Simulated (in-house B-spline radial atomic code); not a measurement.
# Ts⁺: ionisation energy by several methods

One table from this session's results is given with a row withheld; the runs are named, their logs left out.

Method: non-relativistic, several functionals, spin-polarised, exact exchange averaged over the configuration; spherical all-electron atom at the radial basis limit. Code: in-house B-spline radial atomic code version 1.

### Starting point

* element: tennessine (Z = 117)
* charge: +1
* electrons: 116
* configuration: [Rn] 5f14 6d10 7s2 7p4
* nucleus: point

Outer shells as boxes (Hund's rule):

[Rn] 5f14 6d10 7s2 7p4
```
[Rn] core
5f [↑↓][↑↓][↑↓][↑↓][↑↓][↑↓][↑↓]
6d [↑↓][↑↓][↑↓][↑↓][↑↓]
7s [↑↓]
7p [↑↓][↑ ][↑ ]
```

Where spins are not typed, each open shell is filled with up spins first.

The configuration is taken from the isoelectronic series, and need not be the lowest at this charge.

Set-up of the first run:

Input settings:

```ini
Z = 117
electrons = 116.0
configuration = [Rn] 5f14 6d10 7s2 7p4
hamiltonian = nr
method = b97_1
spin_polarised = True
exact_exchange = averaged over the configuration
```

Run with:

```sh
> python run_scf.py task.json out
```

One command runs all members of the session, one after another, from task.json.

Among the steps run: B97-1, a global hybrid; PBE0, a global hybrid; M06-2X, a global hybrid; r2SCAN0, a global hybrid; ωB97X, a range-separated hybrid.

One table of the session follows, with a row left open; its other results are not shown here.

```
 method  ΔSCF (eV)
  B97-1     16.301
   PBE0     16.204
 M06-2X     15.656
r2SCAN0          ?
  ωB97X     16.670
```

Q: Estimate the row for r2SCAN0 from the others.

**Answer.** ΔSCF (eV): 16.033. In the column «ΔSCF (eV)» it lies between M06-2X (15.656) and PBE0 (16.204).

Caveats from the session: Relativistic terms that a run leaves out are large in so heavy an atom.

Time and hardware: 5 timed runs behind this needed 1.1 to 5.8 s of wall time each (median 1.3 s), on one thread (processor not recorded).
